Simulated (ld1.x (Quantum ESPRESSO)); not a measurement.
**Protactinium: generating and testing a TM potential**

Task: generate the file, and judge it by its errors in other configurations, its logarithmic derivatives, its ghosts and its cutoff.

Method: ld1.x (Quantum ESPRESSO) 7.5, LDA (PW92), scalar-relativistic.

## (1) Starting point

The settings as typed:

| Item | Value |
| --- | --- |
| element | protactinium (Pa, Z = 91) |
| type | norm-conserving Troullier–Martins (Kleinman–Bylander form) |
| frozen core | [Xe] 4f14 5d10 |
| valence charge | 13 |
| reference configuration | 5f2 6s2 6p6 6d1 7s2 7p0 |
| partial waves | 6s (bound): rc 2.30 bohr; 6p (bound): rc 1.85 bohr; 6d (bound): rc 4.15 bohr; 5f (bound): rc 1.80 bohr |
| occupied shells without a wave | 7s |
| local potential | all-electron potential smoothed inside 3.75 bohr (lloc = -1) |
| core correction | not asked for |

The outer shells as boxes (Hund's rule for the drawing; the calculation is spin-unpolarised):

```
[Xe] core
4f [↑↓][↑↓][↑↓][↑↓][↑↓][↑↓][↑↓]
5d [↑↓][↑↓][↑↓][↑↓][↑↓]
5f [↑ ][↑ ][  ][  ][  ][  ][  ]
6s [↑↓]
6p [↑↓][↑↓][↑↓]
6d [↑ ][  ][  ][  ][  ]
7s [↑↓]
7p [  ][  ][  ]
```

An earlier all-electron run gives the scale for the radii.

All-electron outer shells of the reference configuration (LDA (PW92), scalar-relativistic, ld1.x):

```json
{"shell": "5p", "level (eV)": "-196.87", "outermost node (bohr)": "0.41", "outermost maximum (bohr)": "0.71"}
{"shell": "5d", "level (eV)": "-93.14", "outermost node (bohr)": "0.43", "outermost maximum (bohr)": "0.82"}
{"shell": "6s", "level (eV)": "-45.91", "outermost node (bohr)": "0.80", "outermost maximum (bohr)": "1.39"}
{"shell": "6p", "level (eV)": "-22.53", "outermost node (bohr)": "0.91", "outermost maximum (bohr)": "1.65"}
{"shell": "7s", "level (eV)": "-4.32", "outermost node (bohr)": "1.79", "outermost maximum (bohr)": "3.54"}
{"shell": "6d", "level (eV)": "-2.50", "outermost node (bohr)": "1.10", "outermost maximum (bohr)": "2.49"}
{"shell": "5f", "level (eV)": "-2.50", "outermost node (bohr)": "0.45", "outermost maximum (bohr)": "1.11"}
{"shell": "7p", "level (eV)": "-1.24", "outermost node (bohr)": "2.27", "outermost maximum (bohr)": "5.02"}
```

## (2) The generation run

Pa.in reads:

```
 &input
   title='Pa', zed=91., rel=1, dft='PW', iswitch=3,
   config='[Rn] 5f2 6d1 7s2 7p0',
   nld=4, rlderiv=4.50, eminld=-5.0, emaxld=5.0, deld=0.02
 /
 &inputp
   pseudotype=2, tm=.true., lloc=-1, rcloc=3.75,
   nlcc=.false.,
   file_pseudopw='Pa.UPF', file_wfcaegen='ae.wfc', file_wfcncgen='nc.wfc', file_beta='beta', file_chi='chi'
 /
4
6S  1  0   2.00   0.00  2.30  2.30  0.0
6P  2  1   6.00   0.00  1.85  1.85  0.0
6D  3  2   1.00   0.00  4.15  4.15  0.0
5F  4  3   2.00   0.00  1.80  1.80  0.0
 &test
   configts(1)='5f2 6s2 6p6 6d1 7s2 7p0'
 /
```

Launch:

```
$ ld1.x < Pa.in > Pa.out
```

Output in Pa.out (without the banner and most projector matrices):

```text
     Program LD1 v.7.5
     --------------------------- All-electron run ----------------------------

     Pa
     scalar relativistic calculation

     atomic number is 91.00
     dft =PW   lsd =0 sic =0 latt =0  beta=0.20 tr2=1.0E-14
     Exchange-correlation= PW
                           (   1   4   0   0   0   0   0)
     mesh =1291 r(mesh) = 100.90107 a.u. xmin = -7.00 dx = 0.01250
     1 Ry =  13.60569312 eV, c = 137.03599908

     n l     nl                  e(Ry)          e(Ha)          e(eV)
     1 0     1S 1( 2.00)     -8303.1685     -4151.5842   -112970.3626
     2 0     2S 1( 2.00)     -1546.0596      -773.0298    -21035.2127
     2 1     2P 1( 6.00)     -1288.9211      -644.4606    -17536.6651
     3 0     3S 1( 2.00)      -388.8037      -194.4019     -5289.9444
     3 1     3P 1( 6.00)      -317.2675      -158.6338     -4316.6444
     4 0     4S 1( 2.00)       -98.2570       -49.1285     -1336.8552
     4 1     4P 1( 6.00)       -74.8871       -37.4436     -1018.8911
     3 2     3D 1(10.00)      -254.2637      -127.1318     -3459.4332
     5 0     5S 1( 2.00)       -21.6629       -10.8314      -294.7387
     5 1     5P 1( 6.00)       -14.4700        -7.2350      -196.8745
     4 2     4D 1(10.00)       -51.0643       -25.5321      -694.7648
     6 0     6S 1( 2.00)        -3.3742        -1.6871       -45.9082
     5 2     5D 1(10.00)        -6.8457        -3.4229       -93.1411
     4 3     4F 1(14.00)       -25.6636       -12.8318      -349.1715
     6 1     6P 1( 6.00)        -1.6557        -0.8279       -22.5276
     5 3     5F 1( 2.00)        -0.1836        -0.0918        -2.4984
     6 2     6D 1( 1.00)        -0.1839        -0.0919        -2.5017
     7 0     7S 1( 2.00)        -0.3175        -0.1587        -4.3193
     7 1     7P 1( 0.00)        -0.0909        -0.0455        -1.2372

     final scf error:  8.0E-15 reached in  34 iterations

     Etot =  -54384.510512 Ry,  -27192.255256 Ha, -739938.960666 eV

     Ekin =   63734.407729 Ry,   31867.203865 Ha,  867150.792939 eV
     Encl = -137511.746818 Ry,  -68755.873409 Ha,-1870942.628008 eV
     Eh   =   20291.104607 Ry,   10145.552303 Ha,  276074.542406 eV
     Exc  =    -898.276030 Ry,    -449.138015 Ha,  -12221.668003 eV

     normalization and overlap integrals

     s(1S/1S) =  1.000000  <r> =   0.0139  <r2> =    0.0003  r(max) =   0.0082
     s(2S/2S) =  1.000000  <r> =   0.0582  <r2> =    0.0040  r(max) =   0.0492
     s(2P/2P) =  1.000000  <r> =   0.0541  <r2> =    0.0036  r(max) =   0.0419
     s(3S/3S) =  1.000000  <r> =   0.1503  <r2> =    0.0259  r(max) =   0.1390
     s(3P/3P) =  1.000000  <r> =   0.1543  <r2> =    0.0276  r(max) =   0.1407
     s(4S/4S) =  1.000000  <r> =   0.3260  <r2> =    0.1199  r(max) =   0.3093
     s(4P/4P) =  1.000000  <r> =   0.3509  <r2> =    0.1398  r(max) =   0.3293
     s(3D/3D) =  1.000000  <r> =   0.1403  <r2> =    0.0230  r(max) =   0.1152
     s(5S/5S) =  1.000000  <r> =   0.6814  <r2> =    0.5189  r(max) =   0.6467
     s(5P/5P) =  1.000000  <r> =   0.7679  <r2> =    0.6618  r(max) =   0.7147
     s(4D/4D) =  1.000000  <r> =   0.3644  <r2> =    0.1528  r(max) =   0.3334
     s(6S/6S) =  1.000000  <r> =   1.5066  <r2> =    2.5359  r(max) =   1.3863
     s(5D/5D) =  1.000000  <r> =   0.9070  <r2> =    0.9346  r(max) =   0.8201
     s(4F/4F) =  1.000000  <r> =   0.3623  <r2> =    0.1539  r(max) =   0.2906
     s(6P/6P) =  1.000000  <r> =   1.8639  <r2> =    3.9140  r(max) =   1.6514
     s(5F/5F) =  1.000000  <r> =   1.6137  <r2> =    3.3665  r(max) =   1.1070
     s(6D/6D) =  1.000000  <r> =   3.3222  <r2> =   13.2040  r(max) =   2.4946
     s(7S/7S) =  1.000000  <r> =   4.1028  <r2> =   19.0137  r(max) =   3.5400
     s(7P/7P) =  1.000000  <r> =   6.0249  <r2> =   41.5125  r(max) =   5.0236

     ------------------------ End of All-electron run ------------------------

     --------------------- Generating NC pseudopotential ---------------------

      Generating local potential from pseudized AE potential:
      Matching radius rcloc =   3.7500

      Local pseudo, rcloc= 3.722 Estimated cut-off energy=     1.77 Ry

      Wfc   6S  rcut= 2.314  Using Troullier-Martins method

      Wfc   6P  rcut= 1.848  Using Troullier-Martins method

      Wfc   6D  rcut= 4.113  Using Troullier-Martins method

      Wfc   5F  rcut= 1.802  Using Troullier-Martins method

     ------------------- End of pseudopotential generation -------------------

     [... the all-electron block is printed once more ...]


     Computing logarithmic derivative in   4.51728

       Warning: n=1, l=0 expected 0 nodes, found 1
       Setting wfc to zero for this iteration
       (This warning will only be printed once per wavefunction)

     Computing logarithmic derivative in   4.51728
     Computing the partial wave expansion
     R is outside the sphere for l=    0 j= 0.00
     R is outside the sphere for l=    1 j= 0.00
     R is outside the sphere for l=    2 j= 0.00
     R is outside the sphere for l=    3 j= 0.00

     ---------------------- Testing the pseudopotential ----------------------

     Pa
     scalar relativistic calculation

     atomic number is 91.00   valence charge is 13.00
     dft =PW   lsd =0 sic =0 latt =0  beta=0.20 tr2=1.0E-14
     mesh =1291 r(mesh) = 100.90107 xmin = -7.00 dx = 0.01250

     n l     nl             e AE (Ry)        e PS (Ry)    De AE-PS (Ry)
     4 3     5F   1( 2.00)       -0.18363       -0.18362       -0.00001
     1 0     6S   1( 2.00)       -3.37419       -3.37419       -0.00000
     2 1     6P   1( 6.00)       -1.65575       -1.65576        0.00001
     3 2     6D   1( 1.00)       -0.18387       -0.18387        0.00000
     2 0     7S   1( 2.00)       -0.31746       -0.29971       -0.01775  !
     3 1     7P   1( 0.00)       -0.09093       -0.08531       -0.00563  !

     eps = 4.9E-15  iter = 22

     Etot =  -54384.510512 Ry,  -27192.255256 Ha, -739938.960666 eV
     Etotps =   -85.897750 Ry,     -42.948875 Ha,   -1168.698426 eV

     Ekin =      33.103734 Ry,      16.551867 Ha,     450.399250 eV
     Encl =    -153.703336 Ry,     -76.851668 Ha,   -2091.240418 eV
     Ehrt =      71.210280 Ry,      35.605140 Ha,     968.865222 eV
     Ecxc =     -10.213818 Ry,      -5.106909 Ha,    -138.966068 eV
     Epseu=     -26.294611 Ry,     -13.147306 Ha,    -357.756413 eV

     ---------------------- End of pseudopotential test ----------------------
```

Wall time 3.5 s (1 thread of Intel Xeon 6975P-C, shared host). This counts the later configuration tests of the new file too.

All-electron and pseudo partial waves u(r) = r·R(r), from the program's wave files:

| r (bohr) | 6p AE | 6p PS | 6d AE | 6d PS |
| --- | --- | --- | --- | --- |
| 0.208 | 0.1765 | 0.0151 | 0.1107 | 0.0018 |
| 0.415 | -0.0658 | 0.0632 | 0.0122 | 0.0141 |
| 0.622 | -0.4625 | 0.1532 | -0.2400 | 0.0446 |
| 0.830 | -0.1730 | 0.2960 | -0.2266 | 0.0974 |
| 1.038 | 0.2943 | 0.4870 | -0.0611 | 0.1709 |
| 1.245 | 0.6427 | 0.6852 | 0.1324 | 0.2579 |
| 1.453 | 0.8230 | 0.8262 | 0.3000 | 0.3495 |
| 1.660 | 0.8690 | 0.8689 | 0.4246 | 0.4345 |
| 1.868 | 0.8308 | 0.8308 | 0.5092 | 0.5050 |
| 2.075 | 0.7486 | 0.7486 | 0.5598 | 0.5552 |
| 2.282 | 0.6491 | 0.6491 | 0.5851 | 0.5843 |
| 2.490 | 0.5476 | 0.5476 | 0.5919 | 0.5944 |
| 2.698 | 0.4534 | 0.4534 | 0.5856 | 0.5893 |
| 2.905 | 0.3706 | 0.3706 | 0.5705 | 0.5738 |
| 3.113 | 0.2996 | 0.2996 | 0.5496 | 0.5517 |
| 3.320 | 0.2405 | 0.2405 | 0.5251 | 0.5261 |
| 3.528 | 0.1917 | 0.1917 | 0.4984 | 0.4987 |
| 3.735 | 0.1522 | 0.1522 | 0.4709 | 0.4709 |
| 3.943 | 0.1202 | 0.1202 | 0.4429 | 0.4429 |
| 4.150 | 0.0947 | 0.0947 | 0.4153 | 0.4153 |
| 4.358 | 0.0744 | 0.0744 | 0.3882 | 0.3882 |
| 4.565 | 0.0583 | 0.0583 | 0.3621 | 0.3621 |
| 4.773 | 0.0455 | 0.0455 | 0.3369 | 0.3369 |
| 4.980 | 0.0356 | 0.0356 | 0.3130 | 0.3130 |
| 5.188 | 0.0277 | 0.0277 | 0.2901 | 0.2901 |
| 5.395 | 0.0216 | 0.0216 | 0.2686 | 0.2686 |

[end of part 1 of 2]
